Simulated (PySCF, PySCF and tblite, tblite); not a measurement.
# C4H9Br: conformers and averaged spectra, part 2 of 3

PySCF and tblite. Atoms count from 0. The steps go on from the part before.

## (7) DFT optimisation, start 4: PBE0-D3(BJ)/def2-SVP

The job: settings as JSON, then the geometry in Å.

```
{"job": {"kind": "geom", "xc": "PBE0", "basis": "def2-SVP", "d3": "d3bj", "grid": 1, "maxiter": 40}, "charge": 0, "multiplicity": 1}
C     -1.478689     0.174491     0.743377
C     -0.748535     0.356840    -0.582441
C      0.480794    -0.540870    -0.725949
C      1.587743    -0.240843     0.267982
Br     2.308618     1.563694     0.033344
H     -0.875480     0.519097     1.579935
H     -2.400865     0.750316     0.741557
H     -1.729249    -0.872582     0.904001
H     -0.448320     1.401260    -0.691347
H     -1.433495     0.125459    -1.401087
H      0.876838    -0.442229    -1.739902
H      0.187083    -1.585205    -0.582063
H      1.240350    -0.294578     1.297821
H      2.432529    -0.915324     0.132605
```

The log of the run:

```text
step      E/eV     max force
  0    -74316.96234   0.7713
  1    -74316.99668   0.0964
  2    -74316.99765   0.0344
  3    -74316.99791   0.0697
  4    -74316.99799   0.0239
```

Wall time 31 s (1 thread of Arm Neoverse V2, shared host); peak memory 0.5 GiB.

Gain 0.036 eV; displacement 0.09 Å root mean square.

## (8) DFT optimisation, start 5: PBE0-D3(BJ)/def2-SVP

The job: settings as JSON, then the geometry in Å.

```
{"job": {"kind": "geom", "xc": "PBE0", "basis": "def2-SVP", "d3": "d3bj", "grid": 1, "maxiter": 40}, "charge": 0, "multiplicity": 1}
C      1.513577     0.361636    -0.789680
C      0.726412    -0.746687    -0.100602
C     -0.587485    -0.277691     0.527435
C     -1.625206     0.204787    -0.474832
Br    -1.423568     2.095394    -0.945321
H      1.006877     0.713938    -1.683800
H      1.653380     1.206593    -0.119013
H      2.493264    -0.006804    -1.085422
H      1.340317    -1.175081     0.695145
H      0.515966    -1.545002    -0.817298
H     -0.384749     0.509961     1.256679
H     -1.027462    -1.120668     1.069051
H     -1.570099    -0.348945    -1.411283
H     -2.631901     0.128097    -0.065936
```

The log of the run:

```text
step      E/eV     max force
  0    -74316.86817   0.7309
  1    -74316.90833   0.1603
  2    -74316.90882   0.0704
  3    -74316.90995   0.0435
  4    -74316.91027   0.0568
  5    -74316.91044   0.0629
  6    -74316.91065   0.0167
```

Wall time 43 s (1 thread of Arm Neoverse V2, shared host); peak memory 0.5 GiB.

The energy fell by 0.042 eV, and the atoms moved 0.12 Å (root mean square).

## (9) Shieldings, conformer 1: wB97X-D/pcSseg-1 in chloroform

The job: settings as JSON, then the geometry in Å.

```
{"job": {"xc": "wB97X-D", "basis": "pcSseg-1", "solvent": "chloroform", "kind": "nmr", "pop": true}, "charge": 0, "multiplicity": 1}
C     -1.929160     0.379998    -0.150008
C     -0.483107     0.520427     0.295229
C      0.413935    -0.584063    -0.243830
C      1.861604    -0.494378     0.184841
Br     2.765672     1.081545    -0.530224
H     -2.555117     1.190004     0.253593
H     -2.012300     0.412449    -1.248457
H     -2.364642    -0.575386     0.185113
H     -0.428425     0.522766     1.398637
H     -0.082862     1.495030    -0.029868
H      0.361523    -0.609941    -1.345728
H      0.039214    -1.565283     0.103779
H      1.964752    -0.423252     1.276442
H      2.448236    -1.350391    -0.171685
```

The log of the run:

```text
coarse grid: 50304 points
cycle   1  E = -2731.7036862611  dE = -8.270e-01  |g| = 6.937e-01  |ddm| = 3.104e+00
cycle   2  E = -2731.7200347988  dE = -1.635e-02  |g| = 3.194e-01  |ddm| = 4.030e-01
cycle   3  E = -2731.7306387260  dE = -1.060e-02  |g| = 7.564e-02  |ddm| = 1.916e-01
cycle   4  E = -2731.7318378037  dE = -1.199e-03  |g| = 1.629e-02  |ddm| = 6.036e-02
cycle   5  E = -2731.7318945837  dE = -5.678e-05  |g| = 4.160e-03  |ddm| = 1.455e-02
cycle   6  E = -2731.7318987157  dE = -4.132e-06  |g| = 1.084e-03  |ddm| = 6.999e-03
final grid: 106256 points
cycle   7  E = -2731.7316733075  dE = -1.312e-06  |g| = 1.341e-03  |ddm| = 3.799e-03
cycle   8  E = -2731.7316733758  dE = -6.826e-08  |g| = 1.175e-03  |ddm| = 1.644e-03
cycle   9  E = -2731.7316734906  dE = -1.148e-07  |g| = 5.759e-05  |ddm| = 6.885e-04
cycle  10  E = -2731.7316734923  dE = -1.683e-09  |g| = 3.885e-05  |ddm| = 1.610e-04
cycle  11  E = -2731.7316734928  dE = -5.152e-10  |g| = 7.202e-06  |ddm| = 6.627e-05
converged SCF energy = -2731.7316734928

GIAO shielding tensors (ppm)
atom      isotropic    diamagn.    paramagn.     s11        s22        s33       span
  0 C      169.263     245.272     -76.009    158.533    162.908    186.348     27.815
  1 C      161.662     247.336     -85.674    147.698    165.780    171.507     23.809
  2 C      147.811     247.548     -99.737    136.014    143.505    163.914     27.899
  3 C      139.261     244.321    -105.060    105.165    147.188    165.429     60.264
  4 Br    2415.487    3122.959    -707.472   1946.717   2263.860   3035.883   1089.166
  5 H       30.136      27.853       2.282     25.445     27.410     37.553     12.108
  6 H       30.495      29.077       1.418     26.057     28.850     36.578     10.522
  7 H       30.444      29.074       1.370     26.132     28.364     36.837     10.705
  8 H       30.381      31.163      -0.782     25.172     30.329     35.641     10.468
  9 H       29.661      30.703      -1.041     23.233     31.216     34.535     11.303
 10 H       30.000      30.950      -0.950     25.368     30.431     34.200      8.832
 11 H       29.734      31.034      -1.300     24.464     28.980     35.758     11.294
 12 H       28.058      28.474      -0.416     21.592     27.226     35.355     13.763
 13 H       27.677      27.739      -0.062     20.163     27.325     35.541     15.377
```

Run time: 17 s. Hardware: 1 thread of Arm Neoverse V2, shared host; peak memory 1.1 GiB.

This run: HOMO -9.74 eV, LUMO 2.12 eV; dipole 2.60 D.

## (10) Single-point energy, conformer 1: PBE0/def2-TZVP in chloroform

The job, as its differences from that of step 9:

```diff
@@ -1,2 +1,2 @@
-{"job": {"xc": "wB97X-D", "basis": "pcSseg-1", "solvent": "chloroform", "kind": "nmr", "pop": true}, "charge": 0, "multiplicity": 1}
+{"job": {"xc": "PBE0", "basis": "def2-TZVP", "solvent": "chloroform", "kind": "sp"}, "charge": 0, "multiplicity": 1}
 C     -1.929160     0.379998    -0.150008
```

The log of the run:

```text
coarse grid: 50304 points
cycle   1  E = -2731.5409498950  dE = -8.417e-01  |g| = 4.039e-01  |ddm| = 2.572e+00
cycle   2  E = -2731.5393423452  dE =  1.608e-03  |g| = 3.796e-01  |ddm| = 5.429e-01
cycle   3  E = -2731.5716936205  dE = -3.235e-02  |g| = 5.488e-02  |ddm| = 2.845e-01
cycle   4  E = -2731.5723861329  dE = -6.925e-04  |g| = 8.683e-03  |ddm| = 4.629e-02
cycle   5  E = -2731.5723991761  dE = -1.304e-05  |g| = 3.820e-03  |ddm| = 7.570e-03
cycle   6  E = -2731.5724025227  dE = -3.347e-06  |g| = 4.197e-04  |ddm| = 2.460e-03
final grid: 106256 points
cycle   7  E = -2731.5723857681  dE = -6.258e-08  |g| = 4.404e-04  |ddm| = 4.361e-03
cycle   8  E = -2731.5723857532  dE =  1.483e-08  |g| = 5.125e-04  |ddm| = 6.805e-04
cycle   9  E = -2731.5723858149  dE = -6.170e-08  |g| = 3.430e-05  |ddm| = 3.138e-04
cycle  10  E = -2731.5723858152  dE = -2.201e-10  |g| = 1.094e-05  |ddm| = 2.785e-05
converged SCF energy = -2731.5723858152
```

Wall time 10 s (1 thread of Arm Neoverse V2, shared host); peak memory 0.94 GiB.

This run: HOMO -7.84 eV, LUMO 0.24 eV; dipole 2.67 D.

## (11) Shieldings, conformer 2: wB97X-D/pcSseg-1 in chloroform

The job: settings as JSON, then the geometry in Å.

```
{"job": {"xc": "wB97X-D", "basis": "pcSseg-1", "solvent": "chloroform", "kind": "nmr", "pop": false}, "charge": 0, "multiplicity": 1}
C     -1.982054    -0.090334     0.054282
C     -0.565518    -0.590694    -0.180042
C      0.480624     0.511621    -0.050045
C      1.881841    -0.005745    -0.287845
Br     3.219744     1.399723    -0.140410
H     -2.718488    -0.901610    -0.047590
H     -2.092714     0.336433     1.063945
H     -2.251250     0.697499    -0.667324
H     -0.493656    -1.045331    -1.183945
H     -0.334678    -1.400551     0.534401
H      0.424849     0.966316     0.953379
H      0.264191     1.320576    -0.767945
H      2.167708    -0.771848     0.445732
H      1.998723    -0.426529    -1.295768
```

The log of the run:

```text
coarse grid: 50304 points
cycle   1  E = -2731.7043102622  dE = -8.303e-01  |g| = 6.924e-01  |ddm| = 3.117e+00
cycle   2  E = -2731.7201967456  dE = -1.589e-02  |g| = 3.184e-01  |ddm| = 3.966e-01
cycle   3  E = -2731.7304090914  dE = -1.021e-02  |g| = 7.521e-02  |ddm| = 1.884e-01
cycle   4  E = -2731.7315653782  dE = -1.156e-03  |g| = 1.580e-02  |ddm| = 5.981e-02
cycle   5  E = -2731.7316199960  dE = -5.462e-05  |g| = 4.136e-03  |ddm| = 1.466e-02
cycle   6  E = -2731.7316240742  dE = -4.078e-06  |g| = 1.063e-03  |ddm| = 7.213e-03
final grid: 106256 points
cycle   7  E = -2731.7313915110  dE = -2.154e-06  |g| = 1.310e-03  |ddm| = 3.665e-03
cycle   8  E = -2731.7313915984  dE = -8.737e-08  |g| = 1.100e-03  |ddm| = 1.549e-03
cycle   9  E = -2731.7313916937  dE = -9.538e-08  |g| = 6.453e-05  |ddm| = 6.394e-04
cycle  10  E = -2731.7313916956  dE = -1.869e-09  |g| = 3.919e-05  |ddm| = 1.551e-04
cycle  11  E = -2731.7313916961  dE = -5.107e-10  |g| = 8.974e-06  |ddm| = 6.205e-05
converged SCF energy = -2731.7313916961

GIAO shielding tensors (ppm)
atom      isotropic    diamagn.    paramagn.     s11        s22        s33       span
  0 C      168.846     245.444     -76.598    157.693    162.696    186.149     28.457
  1 C      160.198     247.396     -87.198    148.413    158.436    173.745     25.332
  2 C      145.189     248.186    -102.997    117.861    140.005    177.701     59.840
  3 C      142.449     244.222    -101.773    108.479    145.358    173.509     65.030
  4 Br    2366.340    3121.580    -755.240   1892.283   2155.309   3051.429   1159.146
  5 H       30.162      27.864       2.298     25.538     27.283     37.666     12.128
  6 H       30.407      29.272       1.135     26.152     28.738     36.332     10.180
  7 H       30.410      29.125       1.285     26.153     28.757     36.319     10.166
  8 H       30.240      31.252      -1.012     25.116     30.386     35.219     10.103
  9 H       30.239      31.418      -1.179     25.116     30.376     35.225     10.108
 10 H       29.851      31.274      -1.422     24.724     31.930     32.900      8.176
 11 H       29.864      31.176      -1.312     24.698     32.000     32.894      8.196
 12 H       28.123      28.448      -0.326     20.948     28.681     34.739     13.792
 13 H       28.130      28.379      -0.250     20.935     28.697     34.756     13.822
```

Wall time 16 s (1 thread of Arm Neoverse V2, shared host); peak memory 1.3 GiB.

In short: HOMO -9.81 eV, LUMO 2.09 eV; dipole 2.73 D.

## (12) Single-point energy, conformer 2: PBE0/def2-TZVP in chloroform

The job, as its differences from that of step 11:

```diff
@@ -1,2 +1,2 @@
-{"job": {"xc": "wB97X-D", "basis": "pcSseg-1", "solvent": "chloroform", "kind": "nmr", "pop": false}, "charge": 0, "multiplicity": 1}
+{"job": {"xc": "PBE0", "basis": "def2-TZVP", "solvent": "chloroform", "kind": "sp"}, "charge": 0, "multiplicity": 1}
 C     -1.982054    -0.090334     0.054282
```

The log of the run:

```text
coarse grid: 50304 points
cycle   1  E = -2731.5419503333  dE = -8.445e-01  |g| = 4.014e-01  |ddm| = 2.565e+00
cycle   2  E = -2731.5399516196  dE =  1.999e-03  |g| = 3.787e-01  |ddm| = 5.220e-01
cycle   3  E = -2731.5717858363  dE = -3.183e-02  |g| = 5.514e-02  |ddm| = 2.740e-01
cycle   4  E = -2731.5725142165  dE = -7.284e-04  |g| = 8.978e-03  |ddm| = 5.141e-02
cycle   5  E = -2731.5725293257  dE = -1.511e-05  |g| = 4.548e-03  |ddm| = 8.772e-03
cycle   6  E = -2731.5725339825  dE = -4.657e-06  |g| = 3.567e-04  |ddm| = 2.660e-03
final grid: 106256 points
cycle   7  E = -2731.5725841287  dE = -7.990e-08  |g| = 3.619e-04  |ddm| = 3.584e-03
cycle   8  E = -2731.5725841143  dE =  1.439e-08  |g| = 4.356e-04  |ddm| = 5.171e-04
cycle   9  E = -2731.5725841589  dE = -4.459e-08  |g| = 3.475e-05  |ddm| = 2.634e-04
cycle  10  E = -2731.5725841592  dE = -3.070e-10  |g| = 9.757e-06  |ddm| = 3.371e-05
converged SCF energy = -2731.5725841592
```

Wall time 10 s (1 thread of Arm Neoverse V2, shared host); peak memory 0.97 GiB.

In short: HOMO -7.91 eV, LUMO 0.21 eV; dipole 2.84 D.

## (13) Shieldings, conformer 3: wB97X-D/pcSseg-1 in chloroform

The job: settings as JSON, then the geometry in Å.

```
{"job": {"xc": "wB97X-D", "basis": "pcSseg-1", "solvent": "chloroform", "kind": "nmr", "pop": false}, "charge": 0, "multiplicity": 1}
C     -1.615590    -0.403454     0.377413
C     -0.760835     0.672039    -0.277628
C      0.711896     0.652732     0.130560
C      1.432321    -0.599950    -0.321446
Br     3.319737    -0.563771     0.151642
H     -2.675373    -0.290331     0.103724
H     -1.311118    -1.418516     0.077709
H     -1.548937    -0.349685     1.476304
H     -1.169294     1.664550    -0.024492
H     -0.835893     0.590768    -1.376601
H      0.798994     0.744611     1.226447
H      1.224951     1.529381    -0.296308
H      1.031181    -1.509174     0.143721
H      1.397282    -0.719675    -1.413210
```

The log of the run:

```text
coarse grid: 50304 points
cycle   1  E = -2731.7033459917  dE = -8.317e-01  |g| = 6.918e-01  |ddm| = 3.110e+00
cycle   2  E = -2731.7196879063  dE = -1.634e-02  |g| = 3.143e-01  |ddm| = 3.936e-01
cycle   3  E = -2731.7294144320  dE = -9.727e-03  |g| = 7.170e-02  |ddm| = 1.803e-01
cycle   4  E = -2731.7304381181  dE = -1.024e-03  |g| = 1.475e-02  |ddm| = 5.753e-02
cycle   5  E = -2731.7304875896  dE = -4.947e-05  |g| = 4.092e-03  |ddm| = 1.388e-02
cycle   6  E = -2731.7304916448  dE = -4.055e-06  |g| = 1.064e-03  |ddm| = 6.974e-03
final grid: 106256 points
cycle   7  E = -2731.7302716984  dE = -1.144e-06  |g| = 1.299e-03  |ddm| = 3.401e-03
cycle   8  E = -2731.7302717559  dE = -5.758e-08  |g| = 1.152e-03  |ddm| = 1.628e-03
cycle   9  E = -2731.7302718681  dE = -1.121e-07  |g| = 5.352e-05  |ddm| = 6.816e-04
cycle  10  E = -2731.7302718693  dE = -1.235e-09  |g| = 3.465e-05  |ddm| = 1.274e-04
cycle  11  E = -2731.7302718697  dE = -3.943e-10  |g| = 6.473e-06  |ddm| = 5.515e-05
converged SCF energy = -2731.7302718697

GIAO shielding tensors (ppm)
atom      isotropic    diamagn.    paramagn.     s11        s22        s33       span
  0 C      170.964     247.304     -76.339    157.249    170.793    184.852     27.603
  1 C      161.070     246.036     -84.966    154.134    157.087    171.989     17.855
  2 C      147.157     247.183    -100.026    127.659    141.315    172.497     44.838
  3 C      142.888     245.465    -102.578    108.826    145.454    174.382     65.556
  4 Br    2374.786    3121.497    -746.711   1913.849   2157.508   3053.000   1139.151
  5 H       30.270      28.346       1.924     25.685     27.318     37.807     12.122
  6 H       30.367      30.389      -0.022     25.387     30.388     35.327      9.940
  7 H       30.635      29.744       0.891     26.625     28.707     36.571      9.946
  8 H       29.848      29.920      -0.072     24.325     28.606     36.613     12.288
  9 H       30.163      30.705      -0.542     25.598     29.300     35.590      9.992
 10 H       29.847      30.637      -0.791     25.084     31.024     33.432      8.348
 11 H       29.598      30.115      -0.517     23.866     31.150     33.778      9.912
 12 H       27.885      29.321      -1.437     19.985     28.423     35.245     15.260
 13 H       28.267      28.891      -0.623     21.011     28.950     34.841     13.830
```

It took 16 s on 1 thread of Arm Neoverse V2, shared host; peak memory 1.3 GiB.

Key values: HOMO -9.79 eV, LUMO 2.02 eV; dipole 2.75 D.

## (14) Single-point energy, conformer 3: PBE0/def2-TZVP in chloroform

The job, as its differences from that of step 13:

```diff
@@ -1,2 +1,2 @@
-{"job": {"xc": "wB97X-D", "basis": "pcSseg-1", "solvent": "chloroform", "kind": "nmr", "pop": false}, "charge": 0, "multiplicity": 1}
+{"job": {"xc": "PBE0", "basis": "def2-TZVP", "solvent": "chloroform", "kind": "sp"}, "charge": 0, "multiplicity": 1}
 C     -1.615590    -0.403454     0.377413
```

The log of the run:

```text
coarse grid: 50304 points
cycle   1  E = -2731.5408605079  dE = -8.459e-01  |g| = 4.009e-01  |ddm| = 2.575e+00
cycle   2  E = -2731.5393048891  dE =  1.556e-03  |g| = 3.761e-01  |ddm| = 5.212e-01
cycle   3  E = -2731.5704913220  dE = -3.119e-02  |g| = 5.650e-02  |ddm| = 2.767e-01
cycle   4  E = -2731.5712571901  dE = -7.659e-04  |g| = 1.069e-02  |ddm| = 5.630e-02
cycle   5  E = -2731.5712778776  dE = -2.069e-05  |g| = 6.622e-03  |ddm| = 1.253e-02
cycle   6  E = -2731.5712880128  dE = -1.014e-05  |g| = 7.090e-04  |ddm| = 4.558e-03
cycle   7  E = -2731.5712880998  dE = -8.699e-08  |g| = 3.539e-04  |ddm| = 6.985e-04
final grid: 106256 points
cycle   8  E = -2731.5712876506  dE = -3.807e-08  |g| = 4.867e-04  |ddm| = 4.206e-03
cycle   9  E = -2731.5712876015  dE =  4.906e-08  |g| = 6.633e-04  |ddm| = 7.708e-04
cycle  10  E = -2731.5712877081  dE = -1.066e-07  |g| = 3.752e-05  |ddm| = 4.361e-04
cycle  11  E = -2731.5712877084  dE = -3.133e-10  |g| = 5.520e-06  |ddm| = 2.696e-05
converged SCF energy = -2731.5712877084
```

Run time: 11 s. Hardware: 1 thread of Arm Neoverse V2, shared host; peak memory 0.97 GiB.

This run: HOMO -7.89 eV, LUMO 0.15 eV; dipole 2.86 D.

(Part 2 of 3 ends here.)
